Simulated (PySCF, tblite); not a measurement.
# C6H10FPSe: geometry, infrared bands and NMR shifts

Wanted: the infrared bands and NMR shifts of C6H10FPSe (`CC[P@@]1(=[Se])CC=C(F)C1`), by calculation.

The runs use tblite 0.8.0 and PySCF 2.14.0, with density-fitted response routines of our own; the level of theory stands in each step. All values are computed, except where a source is named. Atoms count from 0, in the outputs and in this text.

### Step 1. The starting structure

19 atoms, charge 0, multiplicity 1; geometry from: force field or distance geometry start.

Bonds of the start (Å): C0–C1 1.53, C1–P2 1.78, P2–Se3 2.07, P2–C4 1.82, C4–C5 1.47, C5–C6 1.28, C6–F7 1.40, C6–C8 1.48, C8–P2 1.84, C0–H9 1.11, C0–H10 1.11, C0–H11 1.09, C1–H12 1.09, C1–H13 1.12, C4–H14 1.10, C4–H15 1.11, C5–H16 1.12, C8–H17 1.10, C8–H18 1.11.

### Step 2. Geometry optimisation with GFN2-xTB

Job settings and geometry (Å):

```
{"job": {"kind": "relax", "xc": "GFN2-xTB", "basis": "xTB"}, "charge": 0, "multiplicity": 1}
C      2.659500    -0.395500     0.518900
C      1.562100    -0.637800    -0.519200
P      0.184200     0.452300    -0.204400
Se     0.383500     2.450400     0.283900
C     -1.133400     0.293200    -1.448800
C     -2.330000     0.434500    -0.600500
C     -2.204700     0.233800     0.657700
F     -3.279600     0.347500     1.546600
C     -0.869900    -0.134800     1.181900
H      2.849800    -1.345400     1.070500
H      2.280900     0.391800     1.209400
H      3.575700    -0.059900     0.031400
H      1.946800    -0.559900    -1.538300
H      1.262200    -1.703700    -0.371800
H     -1.145700    -0.703600    -1.919100
H     -1.048800     1.109900    -2.190900
H     -3.305400     0.720500    -1.064900
H     -0.594300     0.356100     2.128000
H     -0.802700    -1.240200     1.222100
```

Run with:

```sh
> OMP_NUM_THREADS=1 python probes_run.py task.json out
```

One launch serves the whole session: the jobs run in the order shown.

Standard output:

```text
step      E/eV     max force
  0    -771.83874    3.909
  1    -772.04869    3.043
  2    -772.17710    0.925
  3    -772.23240    0.791
  4    -772.29003    0.919
  5    -772.32288    0.447
  6    -772.34199    0.453
  7    -772.35661    0.382
  8    -772.36913    0.335
  9    -772.38120    0.260
 10    -772.39053    0.208
 11    -772.39626    0.175
 12    -772.40041    0.176
 13    -772.40497    0.182
 14    -772.40920    0.174
 15    -772.41217    0.109
 16    -772.41423    0.116
 17    -772.41619    0.113
 18    -772.41822    0.135
 19    -772.41978    0.096
 20    -772.42074    0.061
 21    -772.42150    0.063
 22    -772.42234    0.089
 23    -772.42319    0.086
 24    -772.42387    0.055
 25    -772.42446    0.049
 26    -772.42511    0.067
 27    -772.42592    0.074
 28    -772.42686    0.079
 29    -772.42789    0.086
 30    -772.42907    0.087
 31    -772.43057    0.102
 32    -772.43240    0.093
 33    -772.43434    0.096
 34    -772.43639    0.107
 35    -772.43874    0.132
 36    -772.44117    0.144
 37    -772.44354    0.106
 38    -772.44581    0.086
 39    -772.44767    0.075
 40    -772.44896    0.085
 41    -772.44989    0.075
 42    -772.45085    0.061
 43    -772.45188    0.068
 44    -772.45274    0.076
 45    -772.45337    0.071
 46    -772.45391    0.055
 47    -772.45440    0.059
 48    -772.45486    0.056
 49    -772.45536    0.053
 50    -772.45614    0.061
 51    -772.45681    0.071
 52    -772.45821    0.072
 53    -772.45953    0.071
 54    -772.46057    0.069
 55    -772.46141    0.093
 56    -772.46220    0.090
 57    -772.46336    0.083
 58    -772.46482    0.064
 59    -772.46567    0.074
 60    -772.46689    0.105
 61    -772.46790    0.098
 62    -772.46901    0.064
 63    -772.46980    0.068
 64    -772.47065    0.084
 65    -772.47150    0.097
 66    -772.47247    0.081
 67    -772.47338    0.071
 68    -772.47505    0.084
 69    -772.47633    0.107
 70    -772.47887    0.123
 71    -772.48113    0.110
 72    -772.48289    0.199
 73    -772.48580    0.110
 74    -772.48829    0.084
 75    -772.49082    0.104
 76    -772.49225    0.091
 77    -772.49397    0.109
 78    -772.49576    0.113
 79    -772.49714    0.118
 80    -772.49876    0.095
 81    -772.50056    0.100
 82    -772.50288    0.144
 83    -772.50477    0.122
 84    -772.50653    0.129
 85    -772.50889    0.120
 86    -772.51244    0.140
 87    -772.51680    0.125
 88    -772.52153    0.129
 89    -772.52469    0.200
 90    -772.52563    0.222
 91    -772.52991    0.115
 92    -772.53186    0.105
 93    -772.53445    0.132
 94    -772.53747    0.110
 95    -772.54021    0.123
 96    -772.54311    0.120
 97    -772.54577    0.129
 98    -772.54718    0.136
 99    -772.54947    0.098
100    -772.55126    0.134
101    -772.55329    0.118
102    -772.55530    0.082
103    -772.55738    0.088
104    -772.55872    0.078
105    -772.55938    0.070
106    -772.56033    0.105
107    -772.56125    0.081
108    -772.56244    0.079
109    -772.56314    0.070
110    -772.56408    0.064
111    -772.56493    0.083
112    -772.56575    0.073
113    -772.56657    0.077
114    -772.56743    0.064
115    -772.56807    0.054
116    -772.56847    0.033
117    -772.56877    0.040
118    -772.56906    0.039
119    -772.56934    0.043
120    -772.56962    0.034
121    -772.56989    0.035
122    -772.57023    0.041
123    -772.57067    0.048
124    -772.57112    0.063
125    -772.57157    0.066
126    -772.57207    0.056
127    -772.57271    0.061
128    -772.57342    0.062
129    -772.57411    0.053
130    -772.57474    0.067
131    -772.57543    0.088
132    -772.57626    0.094
133    -772.57709    0.091
134    -772.57784    0.062
135    -772.57856    0.080
136    -772.57930    0.073
137    -772.57996    0.079
138    -772.58051    0.058
139    -772.58093    0.062
140    -772.58138    0.049
141    -772.58196    0.047
142    -772.58254    0.040
143    -772.58298    0.053
144    -772.58330    0.040
145    -772.58358    0.043
146    -772.58377    0.032
147    -772.58389    0.028
148    -772.58394    0.024
149    -772.58400    0.021
150    -772.58406    0.019
151    -772.58415    0.022
152    -772.58427    0.023
153    -772.58442    0.026
154    -772.58455    0.025
155    -772.58467    0.022
156    -772.58479    0.024
157    -772.58489    0.025
158    -772.58497    0.022
159    -772.58503    0.013
160    -772.58507    0.014
161    -772.58511    0.014
162    -772.58517    0.020
163    -772.58523    0.017
164    -772.58529    0.016
165    -772.58534    0.018
166    -772.58540    0.020
167    -772.58547    0.022
168    -772.58556    0.021
169    -772.58565    0.020
170    -772.58577    0.025
171    -772.58592    0.031
172    -772.58609    0.034
173    -772.58622    0.029
174    -772.58629    0.021
175    -772.58634    0.015
176    -772.58637    0.014
177    -772.58640    0.012
178    -772.58643    0.009
```

Step by step: (not every step is listed)

```
step  energy from step 0 (eV)  largest force (eV/Å)
   0                   0.0000                3.9089
   1                  -0.2099                3.0431
   2                  -0.3384                0.9255
   3                  -0.3937                0.7915
   4                  -0.4513                0.9195
   5                  -0.4841                0.4473
   6                  -0.5032                0.4529
   7                  -0.5179                0.3816
   8                  -0.5304                0.3349
  24                  -0.5851                0.0546
  40                  -0.6102                0.0847
  56                  -0.6235                0.0904
  72                  -0.6441                0.1988
  88                  -0.6828                0.1286
 104                  -0.7200                0.0781
 120                  -0.7309                0.0337
 136                  -0.7406                0.0728
 152                  -0.7455                0.0230
 168                  -0.7468                0.0214
 173                  -0.7475                0.0286
 174                  -0.7475                0.0213
 175                  -0.7476                0.0148
 176                  -0.7476                0.0143
 177                  -0.7477                0.0121
 178                  -0.7477                0.0095
```

Close pairs (by a distance rule), those that changed most:

```
  bond  before (Å)  after (Å)  change (Å)
 C1–P2       1.785      1.845      +0.060
 C6–F7       1.399      1.345      -0.055
 C5–C6       1.280      1.323      +0.042
C5–H16       1.118      1.077      -0.040
 P2–C4       1.819      1.858      +0.039
 C0–H9       1.115      1.089      -0.026
C0–H10       1.114      1.089      -0.024
C1–H13       1.117      1.093      -0.024
```

The end geometry stands in the next job.

### Step 3. Infrared spectrum with GFN2-xTB

Job settings and geometry (Å):

```
{"job": {"kind": "ir", "xc": "GFN2-xTB", "basis": "xTB"}, "charge": 0, "multiplicity": 1}
C      2.449487    -0.674676     0.524915
C      1.322416    -0.601056    -0.493788
P      0.227069     0.842184    -0.143942
Se     1.168554     2.693618     0.030865
C     -1.143244     0.699683    -1.390712
C     -2.180746    -0.132975    -0.710113
C     -2.015436    -0.301425     0.591378
F     -2.865399    -1.010096     1.355374
C     -0.837461     0.308254     1.278326
H      2.062387    -0.860266     1.525317
H      2.993795     0.268495     0.541382
H      3.143527    -1.472316     0.270191
H      1.729074    -0.441564    -1.497111
H      0.716496    -1.510665    -0.498226
H     -0.790848     0.257138    -2.326073
H     -1.519448     1.702950    -1.616642
H     -3.011757    -0.540129    -1.261621
H     -1.122626     1.182880     1.871494
H     -0.335644    -0.400784     1.941522
```

Standard output:

```text
mode    cm-1     km/mol
  1      37.7      5.77
  2      77.7      1.46
  3     119.9      1.80
  4     132.7      3.63
  5     150.1      0.68
  6     188.5      0.81
  7     232.8      1.75
  8     254.6      0.36
  9     285.7      2.95
 10     336.8      9.19
 11     374.2      1.60
 12     430.5      0.13
 13     518.5     37.07
 14     580.6     38.85
 15     667.0     44.84
 16     713.7      7.21
 17     732.6     48.92
 18     760.1     39.72
 19     779.6     75.55
 20     788.5     61.37
 21     840.4     58.51
 22     891.2     19.75
 23     968.1     36.85
 24    1001.9      3.17
 25    1018.9      9.63
 26    1044.5      7.85
 27    1062.6      8.83
 28    1074.9      9.15
 29    1125.6     25.78
 30    1192.8    121.20
 31    1198.9     29.35
 32    1208.3      6.05
 33    1236.7      1.35
 34    1264.6    137.22
 35    1403.8      8.89
 36    1404.7      9.79
 37    1414.8      2.39
 38    1425.7      6.62
 39    1486.2      5.02
 40    1487.2      8.04
 41    1728.5     51.31
 42    2922.2      6.28
 43    2931.5      3.14
 44    2938.6      9.96
 45    2945.7     15.92
 46    2949.0      7.18
 47    2956.7      3.04
 48    3022.8     17.02
 49    3025.8     18.11
 50    3036.8     22.40
 51    3116.1     14.58
```

Which atoms move in the most intense modes:

```
cm⁻¹  km/mol                                  atoms
 667    44.8                       C1 32 %, P2 27 %
 733    48.9                       C4 30 %, P2 22 %
 780    75.5  H16 37 %, H14 16 %, C4 15 %, H15 12 %
 788    61.4            H18 14 %, H16 12 %, C8 11 %
 840    58.5            H16 24 %, P2 11 %, H15 10 %
1193   121.2                       C4 23 %, C5 22 %
1265   137.2             C6 45 %, H16 23 %, C8 13 %
1728    51.3                       C6 53 %, C5 43 %
```

### Step 4. Shielding tensors: PBE0/pcSseg-1

Same as in step 3 but for these lines:

```diff
@@ -1,2 +1,2 @@
-{"job": {"kind": "ir", "xc": "GFN2-xTB", "basis": "xTB"}, "charge": 0, "multiplicity": 1}
+{"job": {"kind": "nmr", "xc": "PBE0", "basis": "pcSseg-1"}, "charge": 0, "multiplicity": 1}
 C      2.449487    -0.674676     0.524915
```

Method: GIAO PBE0/pcSseg-1 NMR shielding, non-relativistic, gas phase.

Standard output:

```text
coarse grid: 74848 points
cycle   1  E = -3076.2414598368  dE =  3.271e-01  |g| = 8.410e-01  |ddm| = 4.205e+00
cycle   2  E = -3076.1967512319  dE =  4.471e-02  |g| = 8.008e-01  |ddm| = 1.626e+00
cycle   3  E = -3076.3124590358  dE = -1.157e-01  |g| = 2.787e-01  |ddm| = 1.180e+00
cycle   4  E = -3076.3284338875  dE = -1.597e-02  |g| = 6.056e-02  |ddm| = 3.551e-01
cycle   5  E = -3076.3291695763  dE = -7.357e-04  |g| = 1.753e-02  |ddm| = 8.814e-02
cycle   6  E = -3076.3292499631  dE = -8.039e-05  |g| = 4.067e-03  |ddm| = 2.984e-02
cycle   7  E = -3076.3292533287  dE = -3.366e-06  |g| = 1.419e-03  |ddm| = 5.093e-03
final grid: 157576 points
cycle   8  E = -3076.3291768997  dE =  2.670e-07  |g| = 2.138e-03  |ddm| = 4.878e-03
cycle   9  E = -3076.3291754726  dE =  1.427e-06  |g| = 3.409e-03  |ddm| = 5.070e-03
cycle  10  E = -3076.3291778366  dE = -2.364e-06  |g| = 2.980e-04  |ddm| = 3.225e-03
cycle  11  E = -3076.3291778573  dE = -2.074e-08  |g| = 3.894e-05  |ddm| = 3.281e-04
cycle  12  E = -3076.3291778576  dE = -3.138e-10  |g| = 1.277e-05  |ddm| = 4.846e-05
converged SCF energy = -3076.3291778576

GIAO shielding tensors (ppm)
atom      isotropic    diamagn.    paramagn.     s11        s22        s33       span
  0 C      178.703     246.189     -67.485    172.101    176.547    187.463     15.362
  1 C      155.803     255.272     -99.469    136.251    156.417    174.741     38.489
  2 P      259.693     964.935    -705.242    166.525    212.552    400.002    233.477
  3 Se    2168.905    3000.489    -831.583   2003.509   2186.960   2316.248    312.740
  4 C      143.400     256.707    -113.306    116.476    139.757    173.967     57.491
  5 C       78.705     259.095    -180.389    -14.224    105.236    145.103    159.327
  6 C       18.907     253.259    -234.352    -76.761     54.888     78.594    155.355
  7 F      274.017     472.839    -198.823    169.566    284.523    367.961    198.395
  8 C      145.433     257.993    -112.559    117.097    143.963    175.240     58.143
  9 H       30.977      30.010       0.967     25.606     29.965     37.360     11.754
 10 H       29.566      29.049       0.517     23.064     31.494     34.139     11.075
 11 H       30.420      27.452       2.968     25.275     26.988     38.997     13.722
 12 H       30.224      31.716      -1.492     25.589     28.894     36.189     10.600
 13 H       29.516      33.302      -3.787     24.585     29.311     34.651     10.066
 14 H       29.023      32.331      -3.309     25.884     27.319     33.865      7.981
 15 H       28.668      30.917      -2.249     24.418     28.263     33.323      8.904
 16 H       26.354      29.874      -3.520     23.439     25.936     29.688      6.249
 17 H       28.810      30.367      -1.557     24.587     28.794     33.049      8.462
 18 H       28.838      32.224      -3.386     24.899     28.898     32.717      7.817
```

Wall time 65 s (1 thread of Arm Neoverse V1, shared host); peak memory 1.1 GiB.

The references, computed at this level on geometries of the same kind, shield at (ppm): 1H TMS 31.72, 13C TMS 186.9, 19F CFCl3 170.9, 31P H3PO4 318.4, 77Se Me2Se 1758. Their shielding less the atom's gives the shift. The references are single molecules in the gas phase, so shifts against H2O, NH3, PH3, H3PO4 or CFCl3 are not on the usual liquid scales and can be off by tens of ppm. Atoms listed in one row are averaged.

```
       atoms                                         environment  σ (ppm)  δ (ppm)
          C6                     fully substituted alkene carbon     18.9    168.0
          C5                                           alkene CH     78.7    108.2
          C4                         allylic sp3 CH2 bonded to P    143.4     43.5
          C8                         allylic sp3 CH2 bonded to P    145.4     41.5
          C1                                 sp3 CH2 bonded to P    155.8     31.1
          C0                                       methyl carbon    178.7      8.2
         H16                            hydrogen on an alkene CH    26.35     5.36
         H15          hydrogen on an allylic sp3 CH2 bonded to P    28.67     3.05
         H17          hydrogen on an allylic sp3 CH2 bonded to P    28.81     2.91
         H18          hydrogen on an allylic sp3 CH2 bonded to P    28.84     2.88
         H14          hydrogen on an allylic sp3 CH2 bonded to P    29.02     2.69
         H13                  hydrogen on an sp3 CH2 bonded to P    29.52     2.20
         H12                  hydrogen on an sp3 CH2 bonded to P    30.22     1.49
H9, H10, H11                         hydrogen on a methyl carbon    30.32     1.40
          P2  phosphorus bonded to 3 C, Se, in a 5-membered ring    259.7     58.7
         Se3                                selenium bonded to P     2169     -411
          F7                                    vinylic fluorine    274.0   -103.1
```

The run also stored atomic charges by several schemes (e):

```
atoms  Mulliken    IAO  Hirshfeld  ESP fit
   C0     -0.26  -0.42      -0.12    -0.29
   C1     -0.39  -0.46      -0.10     0.03
   P2      0.40   1.00       0.34    -0.21
  Se3     -0.41  -0.56      -0.31    -0.26
   C4     -0.32  -0.47      -0.11     0.07
   C5     -0.18  -0.22      -0.08    -0.36
   C6      0.25   0.28       0.08     0.36
   F7     -0.27  -0.27      -0.08    -0.23
   C8     -0.36  -0.51      -0.12    -0.08
```

Mayer bond orders: C0–C1 1.05, C1–P2 0.91, P2–Se3 1.61, P2–C4 0.91, C4–C5 1.00, C5–C6 1.84, C6–F7 0.94, C6–C8 1.04, C8–P2 0.88.

Ring of atoms P2, C4, C5, C6, C8: NICS(0) -4.8, NICS(1) -2.9, NICS(1)zz -0.4 ppm (means of both faces).

Orbitals, density, ELF and potential are computed afterwards from the orbital file.

Frontier orbitals at PBE0/pcSseg-1, with the share of their density that lies nearest to each atom:

```
orbital  energy (eV)                                  lies on
   HOMO        -6.18                                 Se3 80 %
   LUMO        -0.07  C5, C6 about 27 % each; H16 7 %; P2 7 %
```

ELF in a plane through or near 7 of the atoms.

Ten even steps from ' ' (0.00) to '@' (1.00):
```
                                                        
                                                        
                                                        
                              ==**==..                  
                ..**##--    ==@@@@@@**                  
                **@@@@@@..  ==@@@@@@##..                
                **@@@@@@==  ..%%@@%%==..                
                ::%%@@%%==....==******----==--          
        ..----::--**....**--..::==%%##++%%%%##::        
      ..++%%%%**++@@--::**==..  ::++----##%%**..        
      ..**%%%%--..####====..    --####++++==::          
        ::==++##%%##::      ..::**==::++::              
            --%%@@@@==    ::----**--..++::..            
            ==@@@@@@++  --%%##::----######++::          
            ::%%@@##    ##@@@@--  ::####%%##--          
              ..::      ==%%##..  --##%%##==..          
                                    ::--::              
                                                        
                                                        
                                                        
```
The map spans 11.8 Å across and 9.5 Å up, centred on the molecule. Atoms in the plane (x, y in Å): C0 (-2.6, -0.2), C1 (-1.3, 0.5), C5 (2.2, 0.2), C6 (1.8, -1.0), F7 (2.5, -2.1), H12 (-1.5, 1.6), H14 (1.1, 2.1).

On the surface of density 0.002 e/bohr³ the electrostatic potential runs from -1.20 V near Se3 to 1.23 V near H18.

### Step 5. What came out

| quantity | value |
| --- | --- |
| strongest single infrared mode (GFN2-xTB) | 1265 cm⁻¹, 137 km/mol |
| zero-point energy (GFN2-xTB) | 90.8 kcal/mol |
| 13C shifts against TMS (PBE0/pcSseg-1) | 168.0, 108.2, 43.5, 41.5, 31.1, 8.2 ppm |
| 1H shifts against TMS (PBE0/pcSseg-1, means over atoms taken as alike) | 5.36, 3.05, 2.91, 2.88, 2.69, 2.20, 1.49, 1.40 ppm |
| 31P shifts against H3PO4 (PBE0/pcSseg-1) | 58.7 ppm |
| 77Se shifts against Me2Se (PBE0/pcSseg-1) | -411 ppm |
| 19F shifts against CFCl3 (PBE0/pcSseg-1) | -103.1 ppm |
| surface potential, least and greatest | -1.20 V and 1.23 V |

**Reading.** Relaxing lowered the energy by 0.748 eV in 178 steps; the close pair that moved most is C1–P2, from 1.785 to 1.845 Å. All 51 modes are real, so the xTB geometry is a minimum. The strongest single mode, at 1265 cm⁻¹, is carried by C6, H16, C8. Unscaled tight-binding wavenumbers are off by several per cent, some by more. Its intensities can rank the bands wrongly. H16 (hydrogen on an alkene CH) lies farthest downfield among hydrogen, at 5.36 ppm; a vinylic proton, deshielded by the sp2 carbon and the C=C anisotropy. At PBE0/pcSseg-1: Shielding is most anisotropic at Se3 (span 313 ppm, paramagnetic term -832 ppm). Spin-orbit coupling is left out, which matters for shieldings and couplings at and beside the heavy atoms.
